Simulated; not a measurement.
**GeH₅NO: an energy map over angle N1–Ge2–O3 and dihedral N1–Ge2–O3–H8**

Computed with an electronic-structure code. Level: RKS PBE0-D4/def2-TZVP.

### Step 1. The starting structure

SMILES `[NH2][GeH2][OH]`, 8 atoms, charge 0, spin multiplicity 1.

Atoms are counted from 1 here; the program's logs count them from 0.

Bond lengths: N1–Ge2 1.835 Å, N1–H4 1.025 Å, N1–H5 1.025 Å, Ge2–O3 1.803 Å, Ge2–H6 1.566 Å, Ge2–H7 1.554 Å, O3–H8 0.975 Å. Angles: Ge2–N1–H4 116.0°, Ge2–N1–H5 114.6°, H4–N1–H5 109.4°, N1–Ge2–O3 104.3°, N1–Ge2–H6 116.4°, N1–Ge2–H7 105.8°, O3–Ge2–H6 106.8°, O3–Ge2–H7 112.0°, H6–Ge2–H7 111.4°, Ge2–O3–H8 110.1°.

Coordinates:

```tsv
atom	x (Å)	y (Å)	z (Å)
N1	-1.0647	0.4938	-0.7860
Ge2	0.4840	0.0549	0.0941
O3	0.2741	-1.6830	0.5243
H4	-1.8763	0.6963	-0.1943
H5	-0.9617	1.2340	-1.4870
H6	0.7668	0.8201	1.4306
H7	1.6298	0.2658	-0.9341
H8	0.7480	-1.8819	1.3525
```

This geometry comes from a loose relaxation at PBE in a small basis, which is not shown.

### Step 3. Plan of the scan

The axes are (1) angle N1–Ge2–O3: 9 values from 69.9 to 139.9 °; (2) dihedral N1–Ge2–O3–H8: 10 values from −180 to 144 °, periodic.

Nothing else is relaxed (all other coordinates rigid). Energies count from the relaxed molecule at the same level. Points are written as (first, second).

(The set-up runs are not shown.)

### Step 4. Grid point (139.9°, 72°)

Contents of input.yaml:

```yaml
crystal:
  periodic: [false, false, false]
  atoms:
    - { symbol: "N", position_ang: [-0.420172, 1.399503, -0.741695] }
    - { symbol: Ge, position_ang: [0.486119, 0.0596, 0.088962] }
    - { symbol: O, position_ang: [0.288073, -1.656774, 0.517111] }
    - { symbol: H, position_ang: [-1.150277, 1.855083, -0.215948] }
    - { symbol: H, position_ang: [0.146318, 2.0843, -1.218115] }
    - { symbol: H, position_ang: [0.758003, 0.813844, 1.413592] }
    - { symbol: H, position_ang: [1.630762, 0.250531, -0.921046] }
    - { symbol: H, position_ang: [0.344604, -2.22883, -0.250827] }
basis:
  gaussian: { orbitals: def2-TZVP }
hamiltonian:
  xc: pbe0
  dispersion: d4
output:
  forces: true
```

On the command line:

```
dft run input.yaml --threads 1 --pin off --max-ram 2560MiB --backend cpu --events-out ev --progress --plain --runs-dir out
```

Q: Estimate wall time and peak memory on 1 thread of Arm Neoverse V2, shared host.

About 4.6 s, with a peak of 0.25 GiB.
